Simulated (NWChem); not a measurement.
System: C3H4N2, triplet; SMILES of the neutral closed-shell parent n1ccc[nH]1

```xyz
9

C     -0.6008     1.0637     0.0871
C      0.7391     0.8983     0.0034
N      1.1000    -0.4342    -0.1235
N     -0.0271    -1.1459     0.1949
C     -1.1669    -0.3104    -0.0431
H     -1.1676     1.9893     0.1667
H      1.5278     1.6515    -0.0005
H     -0.0247    -2.0783    -0.2065
H     -1.8035    -0.5535    -0.9144
```
Atoms are numbered in this order, from 1.

Results from NWChem. Spin-unrestricted. Coordinates come from a PBE0/def2-SVP, spin-unrestricted optimisation. This spin state was assumed; another may lie lower. No stability test was run on the SCF state. Level: M06-2X/def2-SVP with SMD (1 M gas to 1 M solution), gas-phase geometry. Reactions with the solvent are ignored.

```json
[
 {"solvent": "water", "dielectric constant": "78.4", "solvation free energy (kcal/mol)": "-4.6", "cavity-dispersion-structure term (kcal/mol)": "2.2", "dipole in solution (D)": "2.29"},
 {"solvent": "anisole", "dielectric constant": "4.22", "solvation free energy (kcal/mol)": "-4.5", "cavity-dispersion-structure term (kcal/mol)": "0.5", "dipole in solution (D)": "___"},
 {"solvent": "1-octanol", "dielectric constant": "9.86", "solvation free energy (kcal/mol)": "-4.5", "cavity-dispersion-structure term (kcal/mol)": "1.6", "dipole in solution (D)": "2.21"},
 {"solvent": "ethyl acetate", "dielectric constant": "5.99", "solvation free energy (kcal/mol)": "-5.1", "cavity-dispersion-structure term (kcal/mol)": "0.4", "dipole in solution (D)": "2.16"}
]
```

Q: Complete the blanks.

A: 
- anisole, dipole in solution (D): 2.10
